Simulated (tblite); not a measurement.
# C8H14F2: the cost of one run

The runs use tblite 0.8.0 and PySCF 2.14.0, with density-fitted response routines of our own; the level of theory stands in each step. All values are computed, except where a source is named. Atoms are numbered from 0 throughout.

### 1 The molecule as given

24 atoms, charge 0, multiplicity 1; geometry from: force field or distance geometry start.

Bonds of the start (Å): F0–C1 1.38, C1–F2 1.38, C1–C3 1.50, C3–C4 1.52, C4–C5 1.49, C5–C6 1.50, C6–C7 1.53, C7–C8 1.48, C8–C9 1.48, C9–C1 1.48, C3–H10 1.11, C3–H11 1.12, C4–H12 1.11, C4–H13 1.11, C5–H14 1.12, C5–H15 1.11, C6–H16 1.09, C6–H17 1.13, C7–H18 1.12, C7–H19 1.10, C8–H20 1.12, C8–H21 1.12, C9–H22 1.13, C9–H23 1.13.

### 2 Geometry optimisation with GFN2-xTB

What the job is given:

```
{"job": {"kind": "relax", "xc": "GFN2-xTB", "basis": "xTB"}, "charge": 0, "multiplicity": 1}
F     -2.080600     2.121700     0.309400
C     -1.042700     1.209400     0.307300
F     -0.776800     0.989300     1.643500
C     -1.504700    -0.012500    -0.439000
C     -1.428800    -1.288800     0.379500
C     -0.057400    -1.819000     0.597300
C      1.020800    -1.217700    -0.259100
C      1.623000     0.037100     0.381300
C      1.373800     1.196400    -0.505700
C      0.047100     1.846100    -0.462600
H     -1.050800    -0.109400    -1.445200
H     -2.599000     0.130900    -0.637000
H     -2.032500    -2.081400    -0.117800
H     -1.887600    -1.143400     1.376900
H      0.198100    -1.610200     1.671500
H     -0.075100    -2.909900     0.421400
H      0.743900    -1.073300    -1.306800
H      1.859100    -1.971300    -0.252500
H      2.737200    -0.093000     0.409600
H      1.344000     0.154500     1.437800
H      2.147500     1.977500    -0.285500
H      1.566700     0.862500    -1.553300
H      0.199800     2.921100    -0.143300
H     -0.336700     1.903100    -1.520100
```

Command:

```sh
OMP_NUM_THREADS=1 python probes_run.py task.json out
```

One launch serves the whole session: the jobs run in the order shown.

Q: Estimate the wall time and peak memory of this first job on 1 thread of Arm Neoverse N1, shared host.

About 2.1 s, with a peak of 0.18 GiB.
